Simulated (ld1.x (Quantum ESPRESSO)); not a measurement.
# Pseudopotential generation for fluorine: TM, LDA (PW92)

Task: generate the file, and judge it by its errors in other configurations, its logarithmic derivatives, its ghosts and its cutoff.

Program: ld1.x (Quantum ESPRESSO) 7.5. Reference atom: LDA (PW92), scalar-relativistic, spherical and spin-unpolarised. All values are calculated.

## 1. The atom and the settings

Typed settings, in words:

```
element                 : fluorine (F, Z = 9)
type                    : norm-conserving Troullier–Martins (Kleinman–Bylander form)
frozen core             : [He]
valence charge          : 7
reference configuration : 2s2 2p5
partial waves           : 2s (bound): rc 0.75 bohr; 3d channel at 0.4 Ry: rc 1.35 bohr; 2p (bound): rc 1.55 bohr
local potential         : the p channel
core correction         : not asked for
```

## 2. The generation run

F.in

```
 &input
   title='F', zed=9., rel=1, dft='PW', iswitch=3,
   config='[He] 2s2 2p5 3d-2',
   nld=3, rlderiv=1.70, eminld=-4.0, emaxld=5.0, deld=0.02
 /
 &inputp
   pseudotype=2, tm=.true., lloc=1,
   nlcc=.false.,
   file_pseudopw='F.UPF', file_wfcaegen='ae.wfc', file_wfcncgen='nc.wfc', file_beta='beta', file_chi='chi'
 /
3
2S  1  0   2.00   0.00  0.75  0.75  0.0
3D  3  2  -2.00   0.40  1.35  1.35  0.0
2P  2  1   5.00   0.00  1.55  1.55  0.0
 &test
   configts(1)='2s2 2p5'
 /
```

Command:

```sh
$ ld1.x < F.in > F.out
```

Output in F.out (without the banner and most projector matrices):

```text
     Program LD1 v.7.5
     --------------------------- All-electron run ----------------------------

     F
     scalar relativistic calculation

     atomic number is  9.00
     dft =PW   lsd =0 sic =0 latt =0  beta=0.20 tr2=1.0E-14
     Exchange-correlation= PW
                           (   1   4   0   0   0   0   0)
     mesh =1105 r(mesh) =  99.76081 a.u. xmin = -7.00 dx = 0.01250
     1 Ry =  13.60569312 eV, c = 137.03599908

     n l     nl                  e(Ry)          e(Ha)          e(eV)
     1 0     1S 1( 2.00)       -48.4315       -24.2158      -658.9448
     2 0     2S 1( 2.00)        -2.1792        -1.0896       -29.6490
     2 1     2P 1( 5.00)        -0.8302        -0.4151       -11.2953

     final scf error:  5.0E-15 reached in  40 iterations

     Etot =    -198.377594 Ry,     -99.188797 Ha,   -2699.064669 eV

     Ekin =     197.872565 Ry,      98.936283 Ha,    2692.193401 eV
     Encl =    -476.135291 Ry,    -238.067645 Ha,   -6478.150648 eV
     Eh   =      99.142751 Ry,      49.571376 Ha,    1348.905851 eV
     Exc  =     -19.257620 Ry,      -9.628810 Ha,    -262.013274 eV

     normalization and overlap integrals

     s(1S/1S) =  1.000000  <r> =   0.1772  <r2> =    0.0424  r(max) =   0.1154
     s(2S/2S) =  1.000000  <r> =   1.0100  <r2> =    1.2456  r(max) =   0.7713
     s(2P/2P) =  1.000000  <r> =   1.1044  <r2> =    1.6353  r(max) =   0.7066

     ------------------------ End of All-electron run ------------------------

     --------------------- Generating NC pseudopotential ---------------------

      Generating local pot.: lloc=1, matching radius rcloc =   1.5500

      Wfc   2S  rcut= 0.743  Using Troullier-Martins method

      Wfc   3D  rcut= 1.354  Using Troullier-Martins method

     ------------------- End of pseudopotential generation -------------------

     [... the all-electron block is printed once more ...]


     Computing logarithmic derivative in   1.70582
     Computing logarithmic derivative in   1.70582
     Computing the partial wave expansion
     R is outside the sphere for l=    0 j= 0.00
       no projector for channel:   1
     R is outside the sphere for l=    2 j= 0.00

     ---------------------- Testing the pseudopotential ----------------------

     F
     scalar relativistic calculation

     atomic number is  9.00   valence charge is  7.00
     dft =PW   lsd =0 sic =0 latt =0  beta=0.20 tr2=1.0E-14
     mesh =1105 r(mesh) =  99.76081 xmin = -7.00 dx = 0.01250

     n l     nl             e AE (Ry)        e PS (Ry)    De AE-PS (Ry)
     1 0     2S   1( 2.00)       -2.17916       -2.17923        0.00006
     2 1     2P   1( 5.00)       -0.83019       -0.83019        0.00000

     eps = 2.5E-15  iter = 14

     Etot =    -198.377594 Ry,     -99.188797 Ha,   -2699.064669 eV
     Etotps =   -47.275098 Ry,     -23.637549 Ha,    -643.210472 eV

     Ekin =      31.570452 Ry,      15.785226 Ha,     429.537884 eV
     Encl =    -116.695813 Ry,     -58.347906 Ha,   -1587.727416 eV
     Ehrt =      41.454507 Ry,      20.727254 Ha,     564.017307 eV
     Ecxc =      -8.610218 Ry,      -4.305109 Ha,    -117.147985 eV
     Epseu=       5.005973 Ry,       2.502987 Ha,      68.109738 eV

     ---------------------- End of pseudopotential test ----------------------
```

Run time: 1.3 s. Hardware: 1 thread of Neoverse-N1, shared host. This counts the later configuration tests of the new file too.

All-electron and pseudo partial waves u(r) = r·R(r), from the program's wave files:

```tsv
r (bohr)	2s AE	2s PS
0.078	-0.4468	0.0912
0.155	-0.3376	0.1887
0.232	-0.0507	0.3010
0.310	0.2611	0.4350
0.388	0.5296	0.5871
0.465	0.7330	0.7405
0.542	0.8752	0.8725
0.620	0.9646	0.9637
0.698	1.0096	1.0096
0.775	1.0205	1.0205
0.852	1.0070	1.0070
0.930	0.9755	0.9755
1.008	0.9319	0.9319
1.085	0.8815	0.8815
1.162	0.8270	0.8270
1.240	0.7701	0.7701
1.318	0.7131	0.7131
1.395	0.6580	0.6580
1.472	0.6050	0.6050
1.550	0.5539	0.5539
1.628	0.5058	0.5058
1.705	0.4613	0.4613
1.782	0.4199	0.4199
1.860	0.3811	0.3811
1.938	0.3454	0.3454
2.015	0.3130	0.3130
```

## 3. Transferability test

F.test.in

```
 &input
   title='F', zed=9., rel=1, dft='PW', iswitch=2,
   config='[He] 2s2 2p5 3d-2'
 /
 &test
   file_pseudo='F.UPF', nconf=10,
   configts(1)='2s2 2p5',
   configts(2)='2s2 2p4',
   configts(3)='2s2 2p3',
   configts(4)='2s2 2p2',
   configts(5)='2s1 2p5',
   configts(6)='2s2 2p5.3',
   configts(7)='2s1 2p6',
   configts(8)='2s2 2p4.5',
   configts(9)='2s2 2p5', lsdts(9)=1,
   configts(10)='2s2 2p4', lsdts(10)=1
 /
```

Command:

```sh
$ ld1.x < F.test.in > F.test.out
```

F.test.out, the pseudopotential blocks:

```text
     ---------------------- Testing the pseudopotential ----------------------

     F
     scalar relativistic calculation

     atomic number is  9.00   valence charge is  7.00
     dft =PW   lsd =0 sic =0 latt =0  beta=0.20 tr2=1.0E-14
     mesh =1105 r(mesh) =  99.76081 xmin = -7.00 dx = 0.01250

     n l     nl             e AE (Ry)        e PS (Ry)    De AE-PS (Ry)
     1 0     2S   1( 2.00)       -2.17916       -2.17923        0.00006
     2 1     2P   1( 5.00)       -0.83019       -0.83019        0.00000

     eps = 2.5E-15  iter = 14

     Etot =    -198.377594 Ry,     -99.188797 Ha,   -2699.064669 eV
     Etotps =   -47.275098 Ry,     -23.637549 Ha,    -643.210472 eV

     Ekin =      31.570452 Ry,      15.785226 Ha,     429.537884 eV
     Encl =    -116.695813 Ry,     -58.347906 Ha,   -1587.727416 eV
     Ehrt =      41.454507 Ry,      20.727254 Ha,     564.017307 eV
     Ecxc =      -8.610218 Ry,      -4.305109 Ha,    -117.147985 eV
     Epseu=       5.005973 Ry,       2.502987 Ha,      68.109738 eV

     ---------------------- End of pseudopotential test ----------------------

     ---------------------- Testing the pseudopotential ----------------------

     F
     [...]
     n l     nl             e AE (Ry)        e PS (Ry)    De AE-PS (Ry)
     1 0     2S   1( 2.00)       -3.46006       -3.47001        0.00995  !
     2 1     2P   1( 4.00)       -2.09172       -2.09104       -0.00068

     eps = 9.9E-15  iter = 11

     Etot =    -196.940115 Ry,     -98.470057 Ha,   -2679.506764 eV
     Etotps =   -45.836892 Ry,     -22.918446 Ha,    -623.642690 eV
     dEtot_ae =       1.437480 Ry
     dEtot_ps =       1.438206 Ry,   Delta E=      -0.000726 Ry

     [...]
     ---------------------- End of pseudopotential test ----------------------

     ---------------------- Testing the pseudopotential ----------------------

     F
     [...]
     n l     nl             e AE (Ry)        e PS (Ry)    De AE-PS (Ry)
     1 0     2S   1( 2.00)       -4.96952       -4.97998        0.01045  !
     2 1     2P   1( 3.00)       -3.61028       -3.58610       -0.02418  !

     eps = 2.2E-17  iter =  9

     Etot =    -194.109079 Ry,     -97.054540 Ha,   -2640.988564 eV
     Etotps =   -43.015304 Ry,     -21.507652 Ha,    -585.253027 eV
     dEtot_ae =       4.268515 Ry
     dEtot_ps =       4.259794 Ry,   Delta E=       0.008721 Ry

     [...]
     ---------------------- End of pseudopotential test ----------------------

     ---------------------- Testing the pseudopotential ----------------------

     F
     [...]
     n l     nl             e AE (Ry)        e PS (Ry)    De AE-PS (Ry)
     1 0     2S   1( 2.00)       -6.67111       -6.65680       -0.01431  !
     2 1     2P   1( 2.00)       -5.35437       -5.26125       -0.09312  !

     eps = 5.0E-15  iter =  7

     Etot =    -189.644761 Ry,     -94.822381 Ha,   -2580.248426 eV
     Etotps =   -38.604769 Ry,     -19.302384 Ha,    -525.244633 eV
     dEtot_ae =       8.732833 Ry
     dEtot_ps =       8.670329 Ry,   Delta E=       0.062504 Ry

     [...]
     ---------------------- End of pseudopotential test ----------------------

     ---------------------- Testing the pseudopotential ----------------------

     F
     [...]
     n l     nl             e AE (Ry)        e PS (Ry)    De AE-PS (Ry)
     1 0     2S   1( 1.00)       -3.47299       -3.49207        0.01908  !
     2 1     2P   1( 5.00)       -2.09887       -2.11301        0.01414  !

     eps = 4.9E-15  iter = 11

     Etot =    -195.568878 Ry,     -97.784439 Ha,   -2660.850136 eV
     Etotps =   -44.457877 Ry,     -22.228939 Ha,    -604.880237 eV
     dEtot_ae =       2.808716 Ry
     dEtot_ps =       2.817220 Ry,   Delta E=      -0.008504 Ry

     [...]
     ---------------------- End of pseudopotential test ----------------------

     ---------------------- Testing the pseudopotential ----------------------

     F
     [...]
     n l     nl             e AE (Ry)        e PS (Ry)    De AE-PS (Ry)
     1 0     2S   1( 2.00)       -1.84976       -1.84733       -0.00243
     2 1     2P   1( 5.30)       -0.51071       -0.50968       -0.00103

     eps = 5.3E-15  iter = 12

     Etot =    -198.577940 Ry,     -99.288970 Ha,   -2701.790515 eV
     Etotps =   -47.475306 Ry,     -23.737653 Ha,    -645.934446 eV
     dEtot_ae =      -0.200346 Ry
     dEtot_ps =      -0.200208 Ry,   Delta E=      -0.000138 Ry

     [...]
     ---------------------- End of pseudopotential test ----------------------

     ---------------------- Testing the pseudopotential ----------------------

     F
     [...]
     n l     nl             e AE (Ry)        e PS (Ry)    De AE-PS (Ry)
     1 0     2S   1( 1.00)       -2.21471       -2.21632        0.00161
     2 1     2P   1( 6.00)       -0.86015       -0.86543        0.00528  !

     eps = 9.5E-15  iter = 12

     Etot =    -197.025824 Ry,     -98.512912 Ha,   -2680.672904 eV
     Etotps =   -45.925108 Ry,     -22.962554 Ha,    -624.842925 eV
     dEtot_ae =       1.351770 Ry
     dEtot_ps =       1.349990 Ry,   Delta E=       0.001780 Ry

     [...]
     ---------------------- End of pseudopotential test ----------------------

     ---------------------- Testing the pseudopotential ----------------------

     F
     [...]
     n l     nl             e AE (Ry)        e PS (Ry)    De AE-PS (Ry)
     1 0     2S   1( 2.00)       -2.78764       -2.79283        0.00519  !
     2 1     2P   1( 4.50)       -1.42591       -1.42703        0.00112

     eps = 2.0E-15  iter = 12

     Etot =    -197.816709 Ry,     -98.908354 Ha,   -2691.433431 eV
     Etotps =   -46.713824 Ry,     -23.356912 Ha,    -635.573950 eV
     dEtot_ae =       0.560886 Ry
     dEtot_ps =       0.561274 Ry,   Delta E=      -0.000388 Ry

     [...]
     ---------------------- End of pseudopotential test ----------------------

     ---------------------- Testing the pseudopotential ----------------------

     F
     [...]
     n l     nl             e AE (Ry)        e PS (Ry)    De AE-PS (Ry)
     1 0     2S   1( 1.00)       -2.23352       -2.23794        0.00442
     2 1     2P   1( 3.00)       -0.88314       -0.88518        0.00203
     1 0     2S   2( 1.00)       -2.11374       -2.10895       -0.00479
     2 1     2P   2( 2.00)       -0.76702       -0.76492       -0.00211

     eps = 5.8E-15  iter = 14

     Etot =    -198.406610 Ry,     -99.203305 Ha,   -2699.459451 eV
     Etotps =   -47.305139 Ry,     -23.652570 Ha,    -643.619210 eV
     dEtot_ae =      -0.029016 Ry
     dEtot_ps =      -0.030042 Ry,   Delta E=       0.001026 Ry

     [...]
     ---------------------- End of pseudopotential test ----------------------

     ---------------------- Testing the pseudopotential ----------------------

     F
     [...]
     n l     nl             e AE (Ry)        e PS (Ry)    De AE-PS (Ry)
     1 0     2S   1( 1.00)       -3.57113       -3.59117        0.02004  !
     2 1     2P   1( 3.00)       -2.20563       -2.20960        0.00397
     1 0     2S   2( 1.00)       -3.29539       -3.29305       -0.00234
     2 1     2P   2( 1.00)       -1.92429       -1.91916       -0.00513  !

     eps = 8.9E-16  iter = 14

     Etot =    -197.080076 Ry,     -98.540038 Ha,   -2681.411028 eV
     Etotps =   -45.981155 Ry,     -22.990578 Ha,    -625.605487 eV
     dEtot_ae =       1.297519 Ry
     dEtot_ps =       1.293943 Ry,   Delta E=       0.003576 Ry

     [...]
     ---------------------- End of pseudopotential test ----------------------
```

The tests as a table, with energies relative to 2s2 2p5. Spin-polarised rows fill open shells by Hund's rule and count from the unpolarised reference.

```csv
valence configuration,charge,ΔE all-electron (eV),error AE − PS (meV)
2s2 2p4,+1,19.558,-9.9
2s2 2p3,+2,58.076,+119
2s2 2p2,+3,118.816,+850
2s1 2p5,+1,38.215,-116
2s2 2p5.3,-0.3,-2.726,-1.9
2s1 2p6,0,18.392,+24
2s2 2p4.5,+0.5,7.631,-5.3
2s2 2p5 (spin-polarised),0,-0.395,+14
2s2 2p4 (spin-polarised),+1,17.654,+49
```

## 4. Logarithmic derivatives

Taken from the files of the generation run. The phase is arctan(r·u′/u) with u = r·R, unwrapped, with energies in Ry. A pole is an energy at which the radial function vanishes at the test radius. The pseudo phase is shifted by a multiple of π to meet the all-electron one at the reference energy. Levels narrower than the energy grid can be missing from the poles. The last column is the largest difference on the grid between −1 and +1 Ry.

```tsv
channel	radius (bohr)	reference (Ry)	poles AE	poles PS	window around the reference with phases within 0.05 rad (Ry)	largest difference near zero (rad)
s	1.71	-2.18	-1.44	-1.42	below 2.0	0.020
p	1.71	-0.83	-0.04	-0.01	below 1.9	0.020
d	1.71	0.40	none	none	the whole range	0.000
```

Phases (rad) along the scan:

```tsv
E (Ry)	p AE	p PS	s AE	s PS
-4.00	1.253	1.257	1.143	1.148
-3.52	1.223	1.228	1.035	1.042
-3.04	1.183	1.189	0.772	0.782
-2.56	1.121	1.128	-0.200	-0.192
-2.08	1.010	1.020	-1.236	-1.235
-1.60	0.747	0.761	-1.521	-1.518
-1.12	-0.166	-0.158	-1.640	-1.635
-0.64	-1.216	-1.215	-1.712	-1.704
-0.16	-1.529	-1.521	-1.767	-1.756
0.32	-1.663	-1.650	-1.816	-1.801
0.80	-1.748	-1.728	-1.865	-1.845
1.28	-1.819	-1.789	-1.921	-1.892
1.76	-1.888	-1.845	-1.988	-1.948
2.24	-1.968	-1.904	-2.075	-2.017
2.72	-2.071	-1.972	-2.199	-2.108
3.20	-2.219	-2.058	-2.385	-2.238
3.68	-2.454	-2.175	-2.679	-2.436
4.16	-2.838	-2.346	-3.111	-2.743
4.64	-3.361	-2.611	-3.580	-3.177
```

## 5. Plane-wave convergence, by spherical Bessel functions

This step uses the generator's waves and projectors in a separate script. Basis: spherical Bessel functions vanishing at 20 bohr, q² up to the cutoff; potential fixed at the reference.

All-electron valence levels (Ry): 2s -2.1792, 2p -0.8302. The lowest levels of each channel (Ry) by cutoff; the last column sums, over occupied levels, occupation times the distance from the level at 400 Ry. A positive value at high cutoff is not a bound level.

```tsv
cutoff (Ry)	s #1	d #1	p #1	f #1	Σ f·Δε (mRy)
8	-1.9191	0.0521	-0.0047	0.0941	4647.2
15	-2.0148	0.0521	-0.1480	0.0941	3739.2
25	-2.0214	0.0521	-0.4828	0.0941	2052.1
40	-2.0778	0.0521	-0.7593	0.0941	557.1
55	-2.1306	0.0521	-0.8235	0.0941	130.5
70	-2.1592	0.0521	-0.8297	0.0941	42.3
100	-2.1742	0.0521	-0.8300	0.0941	11.0
110	-2.1747	0.0521	-0.8300	0.0941	9.5
140	-2.1750	0.0521	-0.8301	0.0941	8.5
200	-2.1779	0.0521	-0.8302	0.0941	2.5
230	-2.1787	0.0521	-0.8302	0.0941	0.9
300	-2.1791	0.0521	-0.8302	0.0941	0.2
400	-2.1791	0.0521	-0.8302	0.0941	0.0
```

The sum stays within 10 mRy from 110 Ry and within 1 mRy from 230 Ry. The sum leaves out empty levels, which can need more. Ghost test: no level below the all-electron spectrum of its channel (s, d, p, f tested).

## 6. Results

```
                                                quantity                  value
               cutoffs for 10 and 1 mRy, occupied levels      110 Ry and 230 Ry
                                            bound ghosts             none found
         largest test error (AE − PS), unpolarised tests  +850 meV, for 2s2 2p2
largest phase difference near zero energy, channels read              0.020 rad
```

What this shows: The worst unpolarised test, 2s2 2p2, is off by 850 meV on 118.8 eV; by total energies transferability rates as poor. That test lies far up in energy; among those under 40 eV, nearer to bonding, the largest error is 116 meV. It counts as hard, with 110 Ry needed at the looser tolerance. The slowest occupied level is 2s: taken alone it needs 230 Ry to come within 1 mRy, against 70 Ry for 2p. The Bessel-basis test finds no level below the valence levels. Near zero energy the phases of the channels with partial waves agree within 0.020 rad. All of this concerns the isolated atom, not yet a solid.
